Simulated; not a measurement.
PtSe:

```
CELL_PARAMETERS angstrom
0.00000 2.79841 2.79841
2.79841 0.00000 2.79841
2.79841 2.79841 0.00000
ATOMIC_POSITIONS crystal
Pt 0.50000 0.50000 0.50000
Se 0.00000 0.00000 0.00000
```

The cell comes from a database or a generator and needn't be the stable form of this composition.

| Item | Value |
| --- | --- |
| Program | unnamed code |
| Task | relaxation of cell and atoms |
| Functional | PBE |
| Potentials or basis | built-in PAW |
| Cutoff | 420 eV (not typed: the program's choice for these potentials) |
| k mesh | 8 × 8 × 8 |
| Occupations | fermi-dirac, width 0.05 eV |
| Spin | no spin polarisation |
| Hubbard terms | Pt d U = 4 eV |

At the start: volume 21.91 Å³/atom.

**Question.** How do energy, volume and symmetry change on relaxing?

**Answer.** It ends after 5 steps and the volume is 18.55 Å³/atom (-15.3 %); space group Fm-3m (No. 225, to 0.05 Å).

Step by step:
```tsv
step	energy change (eV)	largest force (eV/Å)	volume (Å³)
1	0.0000	0.0000	43.83
2	-0.3448	0.0000	37.73
3	-0.3484	0.0000	36.82
4	-0.3491	0.0000	37.10
5	-0.3474	0.0000	37.10
```

Final structure:
```
CELL_PARAMETERS angstrom
0.00000 2.64727 2.64727
2.64727 0.00000 2.64727
2.64727 2.64727 0.00000
ATOMIC_POSITIONS crystal
Pt 0.50000 0.50000 0.50000
Se 0.00000 0.00000 0.00000
```

Caveat: the volume moved by over 15 %; the plane-wave basis is chosen anew once the cell has moved, so the energies of steps on either side of that aren't comparable; U without spin polarisation on a metal has little footing.

Time and hardware: the PBE+U cell relaxation behind this (2 atoms in its input) took 4.7 s of wall time on 2 threads of Intel Xeon Platinum 8488C (Sapphire Rapids), with a peak memory of 0.41 GiB. Launch command: `dft run input.yaml --threads 2 --pin off --max-ram 5632MiB --backend cpu --events-out ev --progress --plain --runs-dir out`. The host was shared, so the time is rough. The program was a development build.
